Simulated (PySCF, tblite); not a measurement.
# C₂H₉BrOSi₃: geometry, infrared bands and NMR shifts

Aim: predict the infrared bands and NMR shifts of C₂H₉BrOSi₃ (`[SiH3]O[Si@@H]1C[SiH2][C@@H]1Br`).

The runs use tblite 0.8.0 and PySCF 2.14.0, with density-fitted response routines of our own; the level of theory stands in each step. All values are computed, except where a source is named. Atoms count from 0, in the outputs and in this text.

### Step 1. The starting structure

16 atoms, charge 0, multiplicity 1; geometry from: force field or distance geometry start.

Bonds of the start (Å): Si0–O1 1.73, O1–Si2 1.70, Si2–C3 1.85, C3–Si4 1.84, Si4–C5 1.87, C5–Br6 1.92, C5–Si2 1.89, Si0–H7 1.47, Si0–H8 1.48, Si0–H9 1.47, Si2–H10 1.47, C3–H11 1.12, C3–H12 1.11, Si4–H13 1.45, Si4–H14 1.48, C5–H15 1.11.

### Step 2. Relaxing the molecule with GFN2-xTB

The job: settings as JSON, then the geometry in Å.

```
{"job": {"kind": "relax", "xc": "GFN2-xTB", "basis": "xTB"}, "charge": 0, "multiplicity": 1}
Si     2.814900     0.027600     0.076000
O      1.315900     0.455900    -0.671200
Si     0.111800     0.525000     0.529800
C     -0.750900    -1.064200     0.920100
Si    -2.080400    -0.613600    -0.274100
C     -1.557600     1.166000    -0.075100
Br    -1.490600     2.056200    -1.777900
H      2.589800    -0.802000     1.269300
H      3.510100     1.282800     0.418600
H      3.680500    -0.686500    -0.867700
H      0.574000     1.160100     1.772000
H     -1.165800    -1.103100     1.957000
H     -0.188000    -1.996400     0.711800
H     -3.449500    -0.862500     0.138400
H     -1.768100    -1.184600    -1.601900
H     -2.153600     1.648200     0.730900
```

Launch:

```bash
$ OMP_NUM_THREADS=1 python probes_run.py task.json out
```

The driver reads the jobs from task.json and runs them one after another.

What it wrote:

```text
step      E/eV     max force
  0    -605.23380    2.770
  1    -605.51749    1.807
  2    -605.64407    0.889
  3    -605.76997    1.185
  4    -605.86152    0.861
  5    -605.93020    0.584
  6    -605.96269    0.601
  7    -605.98879    0.438
  8    -606.00563    0.333
  9    -606.02400    0.376
 10    -606.04468    0.452
 11    -606.07097    0.498
 12    -606.09842    0.413
 13    -606.11812    0.318
 14    -606.12852    0.286
 15    -606.13865    0.256
 16    -606.15287    0.326
 17    -606.16736    0.381
 18    -606.17928    0.344
 19    -606.18824    0.223
 20    -606.19549    0.280
 21    -606.20215    0.247
 22    -606.20819    0.224
 23    -606.21296    0.164
 24    -606.21727    0.178
 25    -606.22254    0.256
 26    -606.22894    0.247
 27    -606.23478    0.196
 28    -606.23885    0.164
 29    -606.24199    0.150
 30    -606.24543    0.191
 31    -606.24992    0.232
 32    -606.25491    0.197
 33    -606.25947    0.187
 34    -606.26349    0.209
 35    -606.26779    0.278
 36    -606.27293    0.262
 37    -606.27919    0.193
 38    -606.28401    0.183
 39    -606.28894    0.210
 40    -606.29349    0.234
 41    -606.29793    0.192
 42    -606.30080    0.139
 43    -606.30347    0.169
 44    -606.30590    0.121
 45    -606.30927    0.114
 46    -606.31149    0.117
 47    -606.31556    0.167
 48    -606.31891    0.162
 49    -606.32214    0.123
 50    -606.32489    0.123
 51    -606.32797    0.130
 52    -606.33110    0.123
 53    -606.33340    0.117
 54    -606.33315    0.186
 55    -606.33694    0.105
 56    -606.33861    0.091
 57    -606.34378    0.117
 58    -606.34621    0.104
 59    -606.34798    0.109
 60    -606.34993    0.099
 61    -606.35170    0.122
 62    -606.35370    0.108
 63    -606.35500    0.082
 64    -606.35582    0.061
 65    -606.35639    0.053
 66    -606.35695    0.055
 67    -606.35755    0.079
 68    -606.35816    0.069
 69    -606.35867    0.049
 70    -606.35901    0.040
 71    -606.35920    0.030
 72    -606.35935    0.032
 73    -606.35949    0.028
 74    -606.35963    0.022
 75    -606.35973    0.023
 76    -606.35982    0.022
 77    -606.35991    0.025
 78    -606.36002    0.024
 79    -606.36013    0.026
 80    -606.36025    0.024
 81    -606.36037    0.031
 82    -606.36049    0.030
 83    -606.36061    0.026
 84    -606.36074    0.026
 85    -606.36086    0.024
 86    -606.36100    0.030
 87    -606.36117    0.034
 88    -606.36144    0.055
 89    -606.36188    0.072
 90    -606.36248    0.081
 91    -606.36303    0.051
 92    -606.36348    0.052
 93    -606.36385    0.050
 94    -606.36434    0.062
 95    -606.36547    0.077
 96    -606.36696    0.086
 97    -606.36842    0.076
 98    -606.36943    0.068
 99    -606.37012    0.060
100    -606.37054    0.107
101    -606.37154    0.083
102    -606.37262    0.066
103    -606.37542    0.098
104    -606.37636    0.076
105    -606.37766    0.047
106    -606.37830    0.068
107    -606.37873    0.077
108    -606.37910    0.064
109    -606.37977    0.050
110    -606.38003    0.041
111    -606.38026    0.026
112    -606.38037    0.025
113    -606.38047    0.032
114    -606.38057    0.027
115    -606.38070    0.023
116    -606.38084    0.023
117    -606.38094    0.017
118    -606.38101    0.018
119    -606.38106    0.019
120    -606.38112    0.019
121    -606.38122    0.027
122    -606.38136    0.030
123    -606.38154    0.034
124    -606.38171    0.026
125    -606.38186    0.027
126    -606.38204    0.042
127    -606.38232    0.055
128    -606.38281    0.072
129    -606.38354    0.085
130    -606.38435    0.071
131    -606.38503    0.053
132    -606.38540    0.043
133    -606.38561    0.058
134    -606.38577    0.050
135    -606.38607    0.042
136    -606.38652    0.048
137    -606.38701    0.054
138    -606.38759    0.071
139    -606.38810    0.059
140    -606.38842    0.030
141    -606.38855    0.019
142    -606.38859    0.015
143    -606.38861    0.011
144    -606.38863    0.008
```

Step by step: (not every step is listed)

```csv
step,energy from step 0 (eV),largest force (eV/Å)
0,0.0000,2.7704
1,-0.2837,1.8075
2,-0.4103,0.8890
3,-0.5362,1.1845
4,-0.6277,0.8608
5,-0.6964,0.5840
6,-0.7289,0.6013
7,-0.7550,0.4382
8,-0.7718,0.3327
21,-0.9683,0.2471
34,-1.0297,0.2093
47,-1.0818,0.1668
60,-1.1161,0.0989
73,-1.1257,0.0276
86,-1.1272,0.0301
99,-1.1363,0.0596
112,-1.1466,0.0250
125,-1.1481,0.0273
138,-1.1538,0.0714
139,-1.1543,0.0591
140,-1.1546,0.0304
141,-1.1548,0.0193
142,-1.1548,0.0153
143,-1.1548,0.0110
144,-1.1548,0.0079
```

Distances of close pairs at the start and the end, largest changes first:

| bond | before (Å) | after (Å) | change (Å) |
| --- | --- | --- | --- |
| Si0–O1 | 1.729 | 1.634 | -0.094 |
| O1–Si2 | 1.702 | 1.610 | -0.092 |
| C3–Si4 | 1.843 | 1.916 | +0.073 |
| Si2–C3 | 1.850 | 1.916 | +0.066 |
| Si4–C5 | 1.865 | 1.929 | +0.063 |
| C5–Br6 | 1.923 | 1.966 | +0.044 |
| Si2–C5 | 1.888 | 1.929 | +0.042 |
| C3–H11 | 1.118 | 1.087 | -0.031 |

The next job starts from the end point, and lists it.

### Step 3. Vibrational analysis with GFN2-xTB

The job: settings as JSON, then the geometry in Å.

```
{"job": {"kind": "ir", "xc": "GFN2-xTB", "basis": "xTB"}, "charge": 0, "multiplicity": 1}
Si     2.662862     0.117046    -0.246253
O      1.490291     0.286629     0.879592
Si    -0.046264     0.473167     1.322742
C     -1.031450    -1.166067     1.210689
Si    -1.866250    -0.670705    -0.441669
C     -1.162946     1.096464    -0.122017
Br    -0.259178     1.951316    -1.644671
H      3.696415    -0.612397     0.485140
H      3.066189     1.462350    -0.637450
H      2.124191    -0.660088    -1.360895
H      0.003580     1.279276     2.533970
H     -1.740920    -1.297906     2.022991
H     -0.426044    -2.067406     1.176401
H     -3.328430    -0.720917    -0.478200
H     -1.278482    -1.286440    -1.629591
H     -1.911163     1.824622     0.185293
```

What it wrote:

```text
mode    cm-1     km/mol
  1      30.8      0.84
  2      54.0      1.23
  3      67.7      1.09
  4     115.6      0.25
  5     125.9      1.04
  6     161.2      2.61
  7     197.7      8.76
  8     237.1      7.92
  9     356.7     13.09
 10     426.9     17.99
 11     452.4     16.18
 12     516.3     21.03
 13     544.4     47.98
 14     566.1      9.38
 15     600.7     16.61
 16     608.8     78.96
 17     616.6     56.58
 18     631.4     60.52
 19     681.2      8.79
 20     690.4    136.92
 21     724.9    193.89
 22     751.5    153.81
 23     763.4    107.99
 24     766.0    305.30
 25     778.8    554.47
 26     801.9     28.50
 27     813.6    320.65
 28     924.6      6.67
 29    1000.7     24.02
 30    1077.9    164.33
 31    1084.8    413.73
 32    1153.6      1.90
 33    1455.7      3.68
 34    2256.8    440.01
 35    2265.0    281.60
 36    2271.7    295.09
 37    2287.3    207.09
 38    2299.5    145.62
 39    2319.0    385.58
 40    2969.4     14.41
 41    3012.7     31.86
 42    3021.5      8.93
```

Which atoms move in the most intense modes:

| cm⁻¹ | km/mol | atoms |
| --- | --- | --- |
| 766 | 305.3 | H8 54 %, H7 31 % |
| 779 | 554.5 | H9 43 %, H7 17 % |
| 814 | 320.6 | H7 28 %, H9 24 %, H8 23 %, Si0 15 % |
| 1085 | 413.7 | O1 47 %, H12 14 %, H11 13 %, Si2 11 % |
| 2257 | 440.0 | H9 70 %, H7 15 % |
| 2265 | 281.6 | H13 83 % |
| 2272 | 295.1 | H7 77 %, H9 17 % |
| 2319 | 385.6 | H10 96 % |

### Step 4. NMR shieldings: PBE0/pcSseg-1

Settings changed since step 3:

```diff
@@ -1,2 +1,2 @@
-{"job": {"kind": "ir", "xc": "GFN2-xTB", "basis": "xTB"}, "charge": 0, "multiplicity": 1}
+{"job": {"kind": "nmr", "xc": "PBE0", "basis": "pcSseg-1"}, "charge": 0, "multiplicity": 1}
 Si     2.662862     0.117046    -0.246253
```

With the program's defaults for keys left out, this is: GIAO PBE0/pcSseg-1 NMR shielding, non-relativistic, gas phase.

What it wrote:

```text
coarse grid: 64360 points
cycle   1  E = -3598.2579427279  dE = -5.845e-01  |g| = 1.057e+00  |ddm| = 3.842e+00
cycle   2  E = -3598.0625250932  dE =  1.954e-01  |g| = 1.334e+00  |ddm| = 1.801e+00
cycle   3  E = -3598.3765167998  dE = -3.140e-01  |g| = 2.784e-01  |ddm| = 1.442e+00
cycle   4  E = -3598.3891042637  dE = -1.259e-02  |g| = 6.547e-02  |ddm| = 2.400e-01
cycle   5  E = -3598.3898291212  dE = -7.249e-04  |g| = 2.547e-02  |ddm| = 7.488e-02
cycle   6  E = -3598.3900010428  dE = -1.719e-04  |g| = 4.908e-03  |ddm| = 3.081e-02
cycle   7  E = -3598.3900065494  dE = -5.507e-06  |g| = 2.435e-03  |ddm| = 7.360e-03
final grid: 130824 points
cycle   8  E = -3598.3900202913  dE =  2.110e-06  |g| = 3.770e-03  |ddm| = 6.184e-03
cycle   9  E = -3598.3900143193  dE =  5.972e-06  |g| = 6.061e-03  |ddm| = 8.876e-03
cycle  10  E = -3598.3900239626  dE = -9.643e-06  |g| = 3.046e-04  |ddm| = 5.574e-03
cycle  11  E = -3598.3900239875  dE = -2.485e-08  |g| = 3.187e-05  |ddm| = 3.045e-04
cycle  12  E = -3598.3900239876  dE = -1.783e-10  |g| = 8.780e-06  |ddm| = 3.252e-05
converged SCF energy = -3598.3900239876

GIAO shielding tensors (ppm)
atom      isotropic    diamagn.    paramagn.     s11        s22        s33       span
  0 Si     387.760     879.055    -491.295    352.408    361.223    449.650     97.242
  1 O      303.570     399.868     -96.298    232.174    325.586    352.950    120.776
  2 Si     353.099     879.968    -526.869    320.381    354.261    384.655     64.274
  3 C      181.250     260.860     -79.610    157.967    181.996    203.787     45.820
  4 Si     372.162     880.935    -508.773    322.935    376.487    417.063     94.128
  5 C      153.997     259.703    -105.705    120.810    158.807    182.375     61.565
  6 Br    2347.312    3123.330    -776.017   1906.101   2147.959   2987.878   1081.776
  7 H       26.483      28.347      -1.864     22.552     24.590     32.307      9.756
  8 H       26.274      28.905      -2.631     22.386     25.424     31.013      8.626
  9 H       26.265      30.485      -4.220     22.766     25.871     30.158      7.391
 10 H       26.156      28.769      -2.614     22.154     23.898     32.415     10.261
 11 H       31.114      30.111       1.003     26.708     28.181     38.452     11.745
 12 H       30.941      32.225      -1.284     26.733     27.661     38.429     11.696
 13 H       26.705      29.485      -2.780     23.281     24.452     32.381      9.100
 14 H       26.939      29.935      -2.996     23.806     26.049     30.963      7.157
 15 H       28.572      31.571      -2.999     22.198     28.526     34.992     12.795
```

Wall time 84 s (1 thread of Arm Neoverse N1, shared host); peak memory 0.91 GiB.

The references, computed at this level on geometries of the same kind, shield at (ppm): ¹H TMS 31.72, ¹³C TMS 186.9, ²⁹Si TMS 349.2, ¹⁷O H2O 336.1, ⁷⁹Br HBr 2622. Their shielding less the atom's gives the shift. The references are single molecules in the gas phase, so shifts against H2O, NH3, PH3, H3PO4 or CFCl3 are not on the usual liquid scales and can be off by tens of ppm. Atoms listed in one row are averaged.

| atoms | environment | σ (ppm) | δ (ppm) | δ scaled to CDCl3 |
| --- | --- | --- | --- | --- |
| C5 | sp3 CH bonded to Br and 2 Si | 154.0 | 32.9 | 15.4 |
| C3 | sp3 CH2 bonded to 2 Si | 181.3 | 5.7 | 3.6 |
| H10 | hydrogen on a silicon bonded to 2 C, O, in a 4-membered ring | 26.16 | 5.56 | – |
| H7, H8, H9 | hydrogen on a silicon bonded to O | 26.34 | 5.38 | – |
| H13 | hydrogen on a silicon bonded to 2 C, in a 4-membered ring | 26.70 | 5.01 | – |
| H14 | hydrogen on a silicon bonded to 2 C, in a 4-membered ring | 26.94 | 4.78 | – |
| H15 | hydrogen on an sp3 CH bonded to Br and 2 Si | 28.57 | 3.14 | 3.07 |
| H12 | hydrogen on an sp3 CH2 bonded to 2 Si | 30.94 | 0.78 | 0.84 |
| H11 | hydrogen on an sp3 CH2 bonded to 2 Si | 31.11 | 0.60 | 0.67 |
| Si2 | silicon bonded to 2 C, O, H, in a 4-membered ring | 353.1 | -3.9 | – |
| Si4 | silicon bonded to 2 C, 2 H, in a 4-membered ring | 372.2 | -23.0 | – |
| Si0 | silicon bonded to O, 3 H | 387.8 | -38.6 | – |
| O1 | oxygen bonded to 2 Si | 303.6 | 32.5 | – |
| Br6 | bromine bonded to C | 2347 | 275 | – |

The scaled column applies a straight-line fit of computed shieldings to shifts measured in CDCl3, with any fitted terms for Cl, Br or S neighbours (root-mean-square error 0.16 ppm for H, 1.9 ppm for C).

Charges from the same density, by scheme (e):

| atoms | Mulliken | IAO | Hirshfeld | ESP fit |
| --- | --- | --- | --- | --- |
| Si0 | 0.72 | 0.88 | 0.38 | 0.60 |
| O1 | -0.74 | -0.87 | -0.30 | -0.51 |
| Si2 | 1.13 | 1.16 | 0.43 | 0.90 |
| C3 | -0.87 | -0.86 | -0.26 | -0.77 |
| Si4 | 0.69 | 0.77 | 0.34 | 0.66 |
| C5 | -0.77 | -0.73 | -0.20 | -0.73 |
| Br6 | -0.15 | -0.06 | -0.04 | -0.08 |

Mayer bond orders: Si0–O1 0.88, O1–Si2 0.99, Si2–C3 0.87, C3–Si4 0.92, Si4–C5 0.83, C5–Br6 0.97, C5–Si2 0.77.

Ring of atoms Si2, C3, Si4, C5: NICS(0) -0.9, NICS(1) -1.9, NICS(1)zz 3.3 ppm (means of both faces; NICS(1) differs between them: -3.2 and -0.6).

The fields below are evaluated on a grid from the run's orbitals.

Frontier orbitals at PBE0/pcSseg-1, with the share of their density that lies nearest to each atom:

```csv
orbital,energy (eV),lies on
HOMO,-7.22,Br6 57 %; C5 19 %
LUMO,-0.70,Br6 32 %; C5 22 %; Si2 9 %
```

ELF in a plane through or near 5 of the atoms.

Ten even steps from ' ' (0.00) to '@' (1.00):
```
                                                        
                          ..::::                        
                      ..==**##**==..                    
                    ::==**##%%%%**::                    
                  ::**##------%%**..                    
          ====    ::##%%::**::**--                      
      ..##@@@@%%..  ++%%##==####++==::                  
      ==@@@@@@@@%%    ..::::**..::##==..    ..          
      --@@@@@@@@##..      ::##::::##++..  ..--..        
        --%%@@**::==****--::%%%%++==::....::--..        
          ::::..--%%++**##  ..::::....                  
        ::**==..--%%++####..::##%%++--..                
      ..++%%++....**%%##++::##@@####%%%%--              
        ==##==    ::++--....******@@@@@@@@::            
          ....              ....--%%@@@@%%..            
                                  ..====                
                                                        
                                                        
                                                        
                                                        
```
The map spans 12.3 Å across and 10.5 Å up, centred on the molecule. Atoms in the plane (x, y in Å): O1 (-1.5, -0.6), C5 (1.0, 1.1), Br6 (-0.2, 2.7), H8 (-3.3, 1.1), H11 (2.1, -1.9).

On the surface of density 0.002 e/bohr³ the electrostatic potential runs from -0.72 V near Br6 to 1.38 V near H15.

### Step 5. Results

| quantity | value |
| --- | --- |
| strongest single infrared mode (GFN2-xTB) | 779 cm⁻¹, 554 km/mol |
| zero-point energy (GFN2-xTB) | 60.7 kcal/mol |
| ¹³C shifts against TMS (PBE0/pcSseg-1) | 32.9, 5.7 ppm |
| ¹H shifts against TMS (PBE0/pcSseg-1, means over atoms taken as alike) | 5.56, 5.38, 5.01, 4.78, 3.14, 0.78, 0.60 ppm |
| ²⁹Si shifts against TMS (PBE0/pcSseg-1) | -3.9, -23.0, -38.6 ppm |
| ¹⁷O shifts against H2O (PBE0/pcSseg-1) | 32.5 ppm |
| ⁷⁹Br shifts against HBr (PBE0/pcSseg-1) | 275 ppm |
| surface potential, least and greatest | -0.72 V and 1.38 V |

**Reading.** Relaxing lowered the energy by 1.155 eV in 144 steps; the close pair that moved most is Si0–O1, from 1.729 to 1.634 Å. No mode is imaginary among the 42: a minimum at this level. The strongest single mode, at 779 cm⁻¹, is spread over many atoms; the largest shares are those of H9, H7. GFN2-xTB is a fitted tight-binding method: band positions and strengths are rough. Its intensities can rank the bands wrongly. C5 stands next to heavy halogen, whose spin-orbit shielding this run leaves out, so the computed shift lies too far downfield, most of all for carbon beside Br or I. At PBE0/pcSseg-1: The widest tensor belongs to Br6: span 1082 ppm, with a paramagnetic part of -776 ppm. By nearest atom (PBE0/pcSseg-1), the HOMO sits on Br6 57 %; C5 19 % and the LUMO on Br6 32 %; C5 22 %. Spin-orbit coupling is left out, which matters for shieldings and couplings at and beside the heavy atoms.
